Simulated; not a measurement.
# RuW: from a guess to a relaxed structure, part 3 of 3

Aim: relax a trial structure of RuW and see where it ends.

DFT PBE, scalar-relativistic, plane waves, PAW. Earlier steps stand in the parts before.

### 6 Relaxation on the finer mesh

The end of the coarse run is made exact in the group found at a tolerance of 0.06 Å and reduced to its primitive cell.

input.yaml reads:

```yaml
crystal:
  lattice:
    - [4.9435970025, 0.0, 0.0]
    - [-2.4717985012, 4.2812805902, 0.0]
    - [0.0, 0.0, 7.309076478]
  atoms:
    - { symbol: Ru, position: [0.5, 0.0, 0.0] }
    - { symbol: Ru, position: [0.0, 0.5, 0.0] }
    - { symbol: Ru, position: [0.5, 0.5, 0.0] }
    - { symbol: W, position: [0.0, 0.0, 0.1727200863], spin: -0.18 }
    - { symbol: W, position: [0.0, 0.0, 0.8272799137], spin: -0.18 }
    - { symbol: W, position: [0.0, 0.0, 0.5], spin: 1.21 }
basis:
  ecutwfc: 420
kpoints:
  mp_grid: { grid: [12, 12, 6] }
hamiltonian:
  xc: pbe
scf:
  occupations: { method: gaussian, width: 0.1 }
output:
  forces: true
  stress: true
  eigenvalues: true
  populations: true
  write_density: true
  write_potential: true
  elf: true
  volumetric_format: npy
magnetization:
  spin_polarized: true
relax:
  adjacent_minimum: "off"
  f_tol: 0.01
  max_steps: 80
  cell: { stress_tol: 0.05 }
```

Launch:

```bash
> dft run input.yaml --threads 1 --pin off --max-ram 2560MiB --backend cpu --events-out ev --progress --plain --runs-dir out
```

Output:

```text
Warning: RAYON_NUM_THREADS=1 ignored (pool sized by the plan → 1); use --threads N
Engine: dft, x86_64-unknown-linux-gnu
Pseudopotentials: kind: paw
Pseudopotential: Ru, paw, valence charge 16, recommended cutoff 420 eV (normal), Ru.paw
Pseudopotential: W, paw, valence charge 14, recommended cutoff 420 eV (normal), W.paw
Functional definition: PBE
  parameter kappa = 0.804
  parameter beta = 0.06672455060314922
  exchange = pbe_x(kappa = kappa, mu = beta*pi^2/3)
  correlation = pbe_c(beta = beta)
Crystal: 6 atoms, lattice volume = 154.696 Å³
Basis set: ecut = 420 eV, 3019 PW (Γ), exchange–correlation on 72×72×100 points (8 copies of the dense FFT grid, shifted against one another)
Bands: 55, of which v1, the nominal top of the filled ones, is band 45 counted from 1 (44 counted from 0)
Symmetry: 24 space group operations
Space group: P6/mmm (ITA 191), of the structure as read, at distance tolerance 5.4e-5 Å
Magnetic group: BNS 191.233 (UNI 1463), of the structure as read, at distance tolerance 5.4e-5 Å
k-points: 76 of 864
Non-local potential: Ru, projectors of the file, l = 0: 3, l = 1: 2, l = 2: 2, l = 3: 1
Non-local potential: W, projectors of the file, l = 0: 3, l = 1: 2, l = 2: 2, l = 3: 1
PAW form: soft (Blöchl's): semilocal exchange-correlation on the pseudo side does not see the compensation charge
PAW one-centre angular grid: Ru, 590 points (default); XC on 64 Gauss nodes
PAW one-centre angular grid: W, 590 points (default); XC on 64 Gauss nodes
Initial density: superposition of atomic densities (chi_scale 0.1, normalization cell)
Starting moments: Σ|m| = 1.57 μB on 3 of 6 sites
Initial wavefunctions: pseudopotential atomic-orbital guess
Functional: x = pbe(κ = 0.804, μ = 0.2195149727645171), c = pbe(β = 0.06672455060314922)
SCF iter   1: F=—  HF=-48778.550898 eV  |F-HF|=—  |Δ(HF+E_count)|=         —  Δρ=3.81e-2 (↑3.57e-2 ↓3.81e-2)  dr2=1.06e1  dr2_m=2.57e-2  M=0.917 μB ∫|m|=1.426 μB  β_m=0.30  ethr=3.10e-3  ⟨swp⟩=5.7  Hψ=32231  notcnv=0
Mixer restart at iter 1: flushing history
preconditioner: auto → none  [metal: Δε(μ)=0.003 eV  Ē_g=4.068 eV  σ=0.100 eV  W_gap=0.02  n_scr=34 (ndim 8)  ℏωp=19.3 eV  f_vac=0.152  D(μ)=10.96/eV (n_scr^D=110)  sad-step TF]
SCF iter   2: F=—  HF=-48777.914786 eV  |F-HF|=—  |Δ(HF+E_count)|=   6.36e-1  Δρ=2.51e-2 (↑2.29e-2 ↓2.51e-2)  dr2=6.37e0  dr2_m=1.62e-2  M=0.977 μB ∫|m|=1.437 μB  β_m=0.43  ethr=3.10e-3  ⟨swp⟩=2.1  Hψ=13614  notcnv=0  defer=310
SCF iter   3: F=—  HF=-48778.908549 eV  |F-HF|=—  |Δ(HF+E_count)|=   9.94e-1  Δρ=5.30e-2 (↑5.30e-2 ↓5.07e-2)  dr2=7.95e1  dr2_m=4.80e-2  M=1.084 μB ∫|m|=1.483 μB  β_m=0.25  ethr=3.10e-3  ⟨swp⟩=3.4  Hψ=19664  notcnv=0  defer=325  recentre
SCF iter   4: F=—  HF=-48777.035977 eV  |F-HF|=—  |Δ(HF+E_count)|=    1.87e0  Δρ=9.36e-3 (↑8.00e-3 ↓9.36e-3)  dr2=3.84e-1  dr2_m=6.55e-3  M=1.042 μB ∫|m|=1.506 μB  β_m=0.33  ethr=3.10e-3  ⟨swp⟩=3.1  Hψ=14863  notcnv=0  defer=329
SCF iter   5: F=—  HF=-48777.040827 eV  |F-HF|=—  |Δ(HF+E_count)|=   4.85e-3  Δρ=3.61e-3 (↑3.61e-3 ↓3.15e-3)  dr2=5.01e-2  dr2_m=3.78e-3  M=1.151 μB ∫|m|=1.600 μB  β_m=0.44  ethr=4.27e-4  ⟨swp⟩=2.2  Hψ=14155  notcnv=0  defer=307
SCF iter   6: F=—  HF=-48777.083721 eV  |F-HF|=—  |Δ(HF+E_count)|=         —  Δρ=4.98e-3 (↑4.98e-3 ↓2.78e-3)  dr2=2.63e-2  dr2_m=1.97e-2  M=1.487 μB ∫|m|=1.931 μB  β_m=0.44  ethr=5.57e-5  ⟨swp⟩=2.4  Hψ=12786  notcnv=0  defer=306
Mixer restart at iter 6: flushing history
SCF iter   7: F=—  HF=-48777.113839 eV  |F-HF|=—  |Δ(HF+E_count)|=   3.01e-2  Δρ=4.43e-3 (↑3.67e-3 ↓4.43e-3)  dr2=2.74e-1  dr2_m=1.06e-2  M=1.623 μB ∫|m|=2.057 μB  β_m=0.20  ethr=2.92e-5  ⟨swp⟩=2.2  Hψ=13208  notcnv=0  defer=305  recentre
SCF iter   8: F=—  HF=-48777.096665 eV  |F-HF|=—  |Δ(HF+E_count)|=   1.72e-2  Δρ=5.56e-3 (↑5.56e-3 ↓3.13e-3)  dr2=1.32e-1  dr2_m=2.05e-2  M=1.585 μB ∫|m|=2.052 μB  β_m=0.05  ethr=2.92e-5  ⟨swp⟩=2.0  Hψ=12669  notcnv=0  defer=296
SCF iter   9: F=—  HF=-48777.103302 eV  |F-HF|=—  |Δ(HF+E_count)|=   6.64e-3  Δρ=4.06e-3 (↑4.06e-3 ↓2.79e-3)  dr2=5.16e-3  dr2_m=1.58e-2  M=1.643 μB ∫|m|=2.103 μB  β_m=0.01  ethr=2.92e-5  ⟨swp⟩=1.8  Hψ=10564  notcnv=0  defer=295
SCF iter  10: F=—  HF=-48777.111120 eV  |F-HF|=—  |Δ(HF+E_count)|=   7.82e-3  Δρ=3.66e-3 (↑3.66e-3 ↓2.83e-3)  dr2=2.85e-3  dr2_m=1.42e-2  M=1.715 μB ∫|m|=2.183 μB  β_m=0.03  ethr=5.73e-6  ⟨swp⟩=2.0  Hψ=11148  notcnv=0  defer=295
SCF iter  11: F=—  HF=-48777.131658 eV  |F-HF|=—  |Δ(HF+E_count)|=   2.05e-2  Δρ=3.04e-3 (↑3.04e-3 ↓2.48e-3)  dr2=2.28e-3  dr2_m=1.03e-2  M=1.954 μB ∫|m|=2.446 μB  β_m=0.10  ethr=3.16e-6  ⟨swp⟩=2.8  Hψ=16073  notcnv=0  defer=296
SCF iter  12: F=—  HF=-48777.165616 eV  |F-HF|=—  |Δ(HF+E_count)|=   3.40e-2  Δρ=1.13e-3 (↑6.18e-4 ↓1.13e-3)  dr2=3.70e-3  dr2_m=6.90e-4  M=2.472 μB ∫|m|=3.052 μB  β_m=0.19  ethr=2.53e-6  ⟨swp⟩=3.5  Hψ=19565  notcnv=0  defer=296
SCF iter  13: F=—  HF=-48777.165313 eV  |F-HF|=—  |Δ(HF+E_count)|=   3.03e-4  Δρ=9.18e-4 (↑7.59e-4 ↓9.18e-4)  dr2=6.43e-4  dr2_m=8.63e-4  M=2.476 μB ∫|m|=3.057 μB  β_m=0.60  ethr=2.53e-6  ⟨swp⟩=1.4  Hψ=9235  notcnv=0  defer=286
SCF iter  14: F=—  HF=-48777.162277 eV  |F-HF|=—  |Δ(HF+E_count)|=   3.04e-3  Δρ=1.15e-3 (↑1.15e-3 ↓1.02e-3)  dr2=7.38e-4  dr2_m=1.57e-3  M=2.367 μB ∫|m|=2.926 μB  β_m=0.67  ethr=7.15e-7  ⟨swp⟩=3.0  Hψ=17548  notcnv=0  defer=291
SCF iter  15: F=—  HF=-48777.164375 eV  |F-HF|=—  |Δ(HF+E_count)|=   2.10e-3  Δρ=7.84e-4 (↑7.84e-4 ↓7.02e-4)  dr2=2.20e-4  dr2_m=7.49e-4  M=2.425 μB ∫|m|=3.001 μB  β_m=0.79  ethr=7.15e-7  ⟨swp⟩=2.4  Hψ=15297  notcnv=0  defer=284
SCF iter  16: F=—  HF=-48777.165575 eV  |F-HF|=—  |Δ(HF+E_count)|=   1.20e-3  Δρ=2.74e-4 (↑2.74e-4 ↓2.68e-4)  dr2=9.79e-5  dr2_m=8.75e-5  M=2.534 μB ∫|m|=3.143 μB  β_m=0.76  ethr=2.45e-7  ⟨swp⟩=3.0  Hψ=17596  notcnv=0  defer=284
SCF iter  17: F=—  HF=-48777.165625 eV  |F-HF|=—  |Δ(HF+E_count)|=   5.01e-5  Δρ=2.72e-4 (↑2.72e-4 ↓2.07e-4)  dr2=5.28e-5  dr2_m=7.35e-5  M=2.533 μB ∫|m|=3.142 μB  β_m=0.88  ethr=1.09e-7  ⟨swp⟩=2.0  Hψ=11304  notcnv=0  defer=284
SCF iter  18: F=—  HF=-48777.165747 eV  |F-HF|=—  |Δ(HF+E_count)|=   1.22e-4  Δρ=1.46e-4 (↑7.19e-5 ↓1.46e-4)  dr2=2.82e-4  dr2_m=6.86e-6  M=2.523 μB ∫|m|=3.132 μB  β_m=0.60  ethr=5.86e-8  ⟨swp⟩=2.9  Hψ=15830  notcnv=0  defer=284
SCF iter  19: F=—  HF=-48777.165745 eV  |F-HF|=—  |Δ(HF+E_count)|=   1.01e-6  Δρ=6.43e-5 (↑6.08e-5 ↓6.43e-5)  dr2=1.18e-5  dr2_m=4.30e-6  M=2.514 μB ∫|m|=3.119 μB  β_m=0.56  ethr=5.86e-8  ⟨swp⟩=2.1  Hψ=15029  notcnv=0  defer=284
SCF iter  20: F=—  HF=-48777.165751 eV  |F-HF|=—  |Δ(HF+E_count)|=   5.67e-6  Δρ=3.05e-5 (↑3.05e-5 ↓1.63e-5)  dr2=2.04e-6  dr2_m=5.42e-7  M=2.520 μB ∫|m|=3.127 μB  β_m=0.53  ethr=1.31e-8  ⟨swp⟩=2.0  Hψ=13688  notcnv=0  defer=284
SCF iter  21: F=—  HF=-48777.165752 eV  |F-HF|=—  |Δ(HF+E_count)|=   7.52e-7  Δρ=1.12e-5 (↑1.01e-5 ↓1.12e-5)  dr2=6.50e-8  dr2_m=1.57e-7  M=2.521 μB ∫|m|=3.129 μB  β_m=0.64  ethr=2.27e-9  ⟨swp⟩=2.2  Hψ=13230  notcnv=0  defer=284
SCF iter  22: F=—  HF=-48777.165752 eV  |F-HF|=—  |Δ(HF+E_count)|=   1.74e-7  Δρ=4.70e-6 (↑4.70e-6 ↓4.44e-6)  dr2=5.13e-8  dr2_m=2.25e-8  M=2.521 μB ∫|m|=3.129 μB  β_m=0.61  ethr=7.23e-11  ⟨swp⟩=3.0  Hψ=16434  notcnv=0  defer=284
SCF iter  23: F=—  HF=-48777.165752 eV  |F-HF|=—  |Δ(HF+E_count)|=   2.61e-8  Δρ=2.14e-6 (↑2.14e-6 ↓1.42e-6)  dr2=1.39e-8  dr2_m=3.52e-9  M=2.522 μB ∫|m|=3.130 μB  β_m=0.63  ethr=5.70e-11  ⟨swp⟩=2.0  Hψ=14164  notcnv=0  defer=284
SCF iter  24: F=-48777.165752 eV  HF=-48777.165752 eV  |F-HF|=1.69e-9  |Δ(HF+E_count)|=   4.45e-9  Δρ=7.67e-7 (↑7.67e-7 ↓5.46e-7)  dr2=2.22e-9  dr2_m=4.02e-10  M=2.522 μB ∫|m|=3.130 μB  ethr=1.54e-11  ⟨swp⟩=14.3  Hψ=56992  notcnv=0
SCF 1 converged in 24 iterations: F = -48777.165752 eV  dr2 = 2.22e-9
relax step   1: F+E_penalty+E_count = -48777.16575212 eV  Δ(F+E_penalty+E_count) = +0.000e0 eV  max|allowed force component| = 1.085e0 eV/Å  Δτ_max = 0.0000 Å  P = +1.619 GPa  Ω = 154.696 Å³  (24 SCF iters, dr2 threshold 1.00e-7 eV, accepted)
[... 26 lines left out ...]
relax step   2: F+E_penalty+E_count = -48777.22264380 eV  Δ(F+E_penalty+E_count) = -5.689e-2 eV  max|allowed force component| = 3.095e-1 eV/Å  Δτ_max = 0.0506 Å  P = -0.167 GPa  Ω = 158.425 Å³  energy of the carried Pulay correction = -1.001e-3 eV  (16 SCF iters, dr2 threshold 6.00e-7 eV, accepted)
[... 19 lines left out ...]
relax step   3: F+E_penalty+E_count = -48777.22652902 eV  Δ(F+E_penalty+E_count) = -3.885e-3 eV  max|allowed force component| = 6.728e-2 eV/Å  Δτ_max = 0.0113 Å  P = -0.135 GPa  Ω = 158.022 Å³  energy of the carried Pulay correction = -8.937e-4 eV  (12 SCF iters, dr2 threshold 6.00e-7 eV, accepted)
[... 12 lines left out ...]
relax step   4: F+E_penalty+E_count = -48777.22678395 eV  Δ(F+E_penalty+E_count) = -2.549e-4 eV  max|allowed force component| = 2.358e-2 eV/Å  Δτ_max = 0.0019 Å  P = +0.134 GPa  Ω = 157.737 Å³  energy of the carried Pulay correction = -8.178e-4 eV  (8 SCF iters, dr2 threshold 2.83e-7 eV, accepted)
[... 14 lines left out ...]
relax step   5: F+E_penalty+E_count = -48777.22681645 eV  Δ(F+E_penalty+E_count) = -3.250e-5 eV  max|allowed force component| = 1.988e-4 eV/Å  Δτ_max = 0.0003 Å  P = +0.002 GPa  Ω = 157.896 Å³  energy of the carried Pulay correction = -8.600e-4 eV  (9 SCF iters, dr2 threshold 5.10e-8 eV, accepted)
[... 14 lines left out ...]
relax step   6: F+E_penalty+E_count = -48777.22765752 eV  Δ(F+E_penalty+E_count) = -8.411e-4 eV  max|allowed force component| = 5.158e-5 eV/Å  Δτ_max = 0.0000 Å  P = -0.002 GPa  Ω = 157.896 Å³  stress off target by 8.07e-3 GPa  SCF on the basis re-selected at this cell (its energy is not comparable with the rows above)  (10 SCF iters)
basis re-selected at this cell: Δ(F+E_penalty+E_count) = -8.411e-4 eV, ΔP = -0.003 GPa vs the last step (what re-selecting the basis moved, of the pressure what is left beyond the Pulay correction that the steps carried, after the strain that the cell walked since its last selection, with what the two solves' SCF thresholds leave and, on support functions, any second-order correction that the steps lacked; it is no measure of the basis error at this ecutwfc). This SCF's stress stands 8.07e-3 GPa from its target on what of the cell is left free (relax.cell.stress_tol is 5.00e-2 GPa) and its largest allowed force component is 5.16e-5 eV/Å (relax.f_tol is 1.00e-2 eV/Å): within both
SCF converged after 10 iterations
Magnetization: 2.8310 μB (46.4155 up, 43.5845 down)
Absolute magnetization: 3.2497 μB (∫|ρ↑−ρ↓|, with the PAW one-centre terms)
Spin contamination: 0.1954 ħ² per cell (⟨S²⟩ above its minimum at these occupations)
Per-site moments (μB) at R_I (Å): [(0.15614238491799778, 1.0275064304895793), (0.1561423849179974, 1.0275064304895796), (0.15614238491799748, 1.0275064304895793), (-0.07390659674296002, 1.0087284418579887), (-0.07390659674295988, 1.0087284418579887), (1.2797070937109445, 1.0087284418579887)]
Free energy (F): -48777.227658 eV
Harris-Foulkes:  -48777.227658 eV  (|F-HF|=1.24e-10)
Internal energy: -48777.185634 eV  (E = F + TS)
E sigma→0 (E₀):  -48777.206646 eV
Entropy (-TS):   -0.042023 eV (-7.004 meV/atom)
Fermi energy:    10.849475 eV
--- Per-component energies (eV) ---
  E_band       = -1468.096875
  E_kinetic    = 2881.143982
  E_local      = -14652.746902  (includes V_loc(G=0)·N_el)
  E_nonlocal   = 1045.095677
  E_hartree    = 5859.724765
  E_xc         = -1359.671651
  E_vxc        = -1416.998232  (∫ρ·V_xc dr)
  E_paw        = -36072.998858  (= ΣΔE_a)
  E_vpaw       = -1044.040386  (= ΣTr[D̂ρ^β])
  E_aug_tail   = -0.000695  (compensation charges beyond the density's cutoff)
  E_ewald      = -6477.731953
  E_smearing   = -0.042023  (= −TS)
  E_closure    = -0.000000  (closes the sum)
  Σ components = -48777.227658   (vs F -48777.227658, Δ=0.00e0)
--- Forces (eV/Å), atoms counted from 1 ---
  atom   1  Ru     0.00000000     0.00000000     0.00000000
  atom   2  Ru     0.00000000     0.00000000     0.00000000
  atom   3  Ru    -0.00000000     0.00000000     0.00000000
  atom   4  W      0.00000000     0.00000000     0.00005158
  atom   5  W     -0.00000000     0.00000000    -0.00005158
  atom   6  W      0.00000000    -0.00000000     0.00000000
  max |Σ_I F_I| component: 5.78e-19 eV/Å
--- Stress (GPa, compression-positive) ---
        0.001110       0.000000       0.000000
        0.000000       0.001110       0.000000
        0.000000       0.000000      -0.008069
  P = ⅓ Tr σ = -0.0019 GPa (-0.019 kbar)
--- Band table (eV; the first three rows and the last of 152) ---
  k-point 0 ↑: bands = ["-63.2050", "-63.0783", "-62.8445", "-62.1293", "-61.9185", "-61.9185", "-33.0587", "-32.4217", "-32.4217", "-31.9300", "-31.7435", "-31.7435", "-31.6229", "-31.5782", "-31.5782", "-28.0284", "-27.8299", "-27.5069", "-27.5069", "-27.3138", "-27.3138", "-27.3061", "-27.3061", "-26.1572", "3.8059", "4.6505", "5.5835", "5.5835", "6.5476", "6.9002", "7.4036", "7.7151", "7.7151", "8.4708", "8.4708", "8.6740", "9.0227", "9.0227", "9.1966", "9.1966", "9.6103", "10.3129", "10.3129", "10.7220", "10.7220", "10.8149", "10.8268", "10.8268", "11.5089", "11.5089", "12.9543", "13.5702", "13.8740", "13.8740", "13.9844"]
[... 3 lines left out ...]
--- Relaxed structure (5 steps of the walk, 5 accepted, 1 SCFs on fresh bases) ---
  F+E_penalty+E_count = -48777.22765752 eV   max|allowed force component| = 5.158e-5 eV/Å   (the final SCF, on the basis selected at the relaxed cell)
  cell:  # Å, volume = 157.8957 Å³
    - [4.981849359949477, -2.90909084020557e-11, 0.0]
    - [-2.4909246799495453, 4.314408103558039, 0.0]
    - [0.0, 0.0, 7.346125647643432]
  atoms:
    - { symbol: Ru, position: [0.49999999999999983, 0.0, 3.9556376267194364e-20] }
    - { symbol: Ru, position: [0.0, 0.49999999999999983, 3.9556376267194364e-20] }
    - { symbol: Ru, position: [0.4999999999999999, 0.49999999999999983, 3.9556376267194364e-20] }
    - { symbol: W, position: [-1.958436446437444e-35, 2.4679217921786046e-35, 0.16711673600674706] }
    - { symbol: W, position: [4.5345750976812575e-35, 2.467921792222385e-35, 0.8328832639932525] }
    - { symbol: W, position: [-1.7844567264530206e-35, 2.186766144859763e-36, 0.49999999999999983] }
--- Löwdin populations: 6 sites ---
  site symbol       q [e]    m [muB]
     0     Ru     16.0547     0.1766
     1     Ru     16.0547     0.1766
     2     Ru     16.0547     0.1766
     3      W     13.6926    -0.1116
     4      W     13.6926    -0.1116
     5      W     14.0064     2.4968
  spilling = 0.004936 (of n_electrons = 90.000000)
```

It took 6.1 min on 1 thread of Intel Xeon 6975P-C (Granite Rapids), shared host; peak memory 1.1 GiB.

Relaxation path:

```csv
step,energy from step 1 (eV/cell),largest force component (eV/Å),pressure (GPa),volume (Å³)
1,0.0000,1.0847,1.62,154.70
2,-0.0569,0.3095,-0.17,158.43
3,-0.0608,0.0673,-0.14,158.02
4,-0.0610,0.0236,0.13,157.74
5,-0.0611,0.0002,0.00,157.90
6,-0.0619,0.0001,0.00,157.90
```

Step 1 is the start. Step 6 repeats the geometry before it on a plane-wave basis chosen anew for that cell, so its energy need not be comparable with the rows above.

|  | before | after | change |
| --- | --- | --- | --- |
| a (Å) | 4.944 | 4.982 | +0.8 % |
| b (Å) | 4.944 | 4.982 | +0.8 % |
| c (Å) | 7.309 | 7.346 | +0.5 % |
| volume (Å³/atom) | 25.78 | 26.32 | +2.1 % |
| shortest distance (Å) | 2.392 | 2.445 | +2.2 % |
| space group (0.01 Å) | P6/mmm | P6/mmm | same |

The run keeps the 24 symmetry operations of the start, so it could not have lowered the symmetry.

Per atom:

| atom | moment in the atom's sphere (μB) | Löwdin electrons |
| --- | --- | --- |
| Ru1 | 0.16 | 16.05 |
| Ru2 | 0.16 | 16.05 |
| Ru3 | 0.16 | 16.05 |
| W4 | -0.07 | 13.69 |
| W5 | -0.07 | 13.69 |
| W6 | 1.28 | 14.01 |

The Löwdin counts miss 0.44 of the 90 electrons, which the atomic orbitals do not span, so they are no charges.

Density in a lattice plane of the grid's cell (edges 4.98 and 7.35 Å, at 0.000 of the third edge), which holds Ru and W.

Ten even steps from ' ' (0.01 e/Å³) to '@' (10.10 e/Å³):
```
....        ::**%%**::        ..
==--..        ::::::        ..--
====--                      --==
====::                      ::==
--::..                      ..::
..                              
                                
::..                          ..
====::                      ::==
--==--                      --==
====::                      ::==
::..                          ..
                                
..                              
--::..                      ..::
====::                      ::==
====--                      --==
==--..        ::::::        ..--
....        ::**%%**::        ..
            ==@@@@@@==          
```
Columns run along the first of these edges and rows up along the second, over one cell in 16 and 20 even steps from the bottom left corner. Atoms in the plane (fractional): Ru at (0.50, 0.00), W at (1.00, 0.17), W at (0.00, 0.83), W at (1.00, 0.50).

ELF in the same plane.

Values, 12 rows by 8 columns:
```
0.73 0.37 0.34 0.41 0.71 0.41 0.34 0.37
0.01 0.71 0.25 0.32 0.32 0.32 0.25 0.71
0.68 0.44 0.17 0.22 0.19 0.22 0.17 0.44
0.33 0.41 0.41 0.15 0.05 0.15 0.41 0.41
0.63 0.50 0.33 0.22 0.05 0.22 0.33 0.50
0.01 0.70 0.28 0.22 0.05 0.22 0.28 0.70
0.63 0.50 0.33 0.22 0.05 0.22 0.33 0.50
0.33 0.41 0.41 0.15 0.05 0.15 0.41 0.41
0.68 0.44 0.17 0.22 0.19 0.22 0.17 0.44
0.01 0.71 0.25 0.32 0.32 0.32 0.25 0.71
0.73 0.37 0.34 0.41 0.71 0.41 0.34 0.37
0.38 0.34 0.29 0.63 0.21 0.63 0.29 0.34
```
Columns run along the first of these edges and rows up along the second, over one cell in 8 and 12 even steps from the bottom left corner. Atoms in the plane (fractional): Ru at (0.50, 0.00), W at (1.00, 0.17), W at (0.00, 0.83), W at (1.00, 0.50).

Both are smooth fields of the valence electrons: close to the nuclei they are not physical.

Spin density (up less down) in a lattice plane of the grid's cell (edges 4.98 and 7.35 Å, at 0.000 of the third edge), which holds Ru and W.

Values in e/Å³, 12 rows by 8 columns:
```
-0.01 -0.01  0.00  0.02  0.10  0.02  0.00 -0.01
-0.01 -0.02 -0.01  0.00  0.01  0.00 -0.01 -0.02
-0.01 -0.02  0.00  0.00  0.00  0.00  0.00 -0.02
 0.04  0.01  0.01  0.00  0.00  0.00  0.01  0.01
 0.27  0.13  0.07  0.02  0.01  0.02  0.07  0.13
 0.24  0.46  0.15  0.03  0.01  0.03  0.15  0.46
 0.27  0.13  0.07  0.02  0.01  0.02  0.07  0.13
 0.04  0.01  0.01  0.00  0.00  0.00  0.01  0.01
-0.01 -0.02  0.00  0.00  0.00  0.00  0.00 -0.02
-0.01 -0.02 -0.01  0.00  0.01  0.00 -0.01 -0.02
-0.01 -0.01  0.00  0.02  0.10  0.02  0.00 -0.01
-0.01  0.00  0.00  0.08  0.10  0.08  0.00  0.00
```
Columns run along the first of these edges and rows up along the second, over one cell in 8 and 12 even steps from the bottom left corner. Atoms in the plane (fractional): Ru at (0.50, 0.00), W at (1.00, 0.17), W at (0.00, 0.83), W at (1.00, 0.50).

Maxima of ELF outside the ion cores: 0.47 between the atoms, 1.5 Å from W.

### 7 Results

This closing draws on all 3 parts. Changes of volume or cell count from the first structure of part 1.

```
                              quantity                                                                       value
symmetry at the end (tolerance 0.05 Å)                                                space group P6/mmm (No. 191)
                     conventional cell  a = 4.982 Å, b = 4.982 Å, c = 7.346 Å, α = 90.00°, β = 90.00°, γ = 120.00°
                                volume                                                               26.32 Å³/atom
              energy over the elements                                                               +2.22 eV/atom
                       gap on the mesh                                                                none (metal)
                          total moment                                                                2.83 μB/cell
```

The space group P6/mmm (No. 191) is kept, and the volume per atom grows by 38.8 % from the first guess. With a positive formation energy it can't be a ground state. No finished test with a distortion of lower symmetry is shown, so the end may be a saddle point. The runs treat W without spin-orbit coupling. Where forces pass 15 eV/Å atoms stand far too close, the PAW spheres overlap strongly and those numbers are rough. Other magnetic orders were not searched.
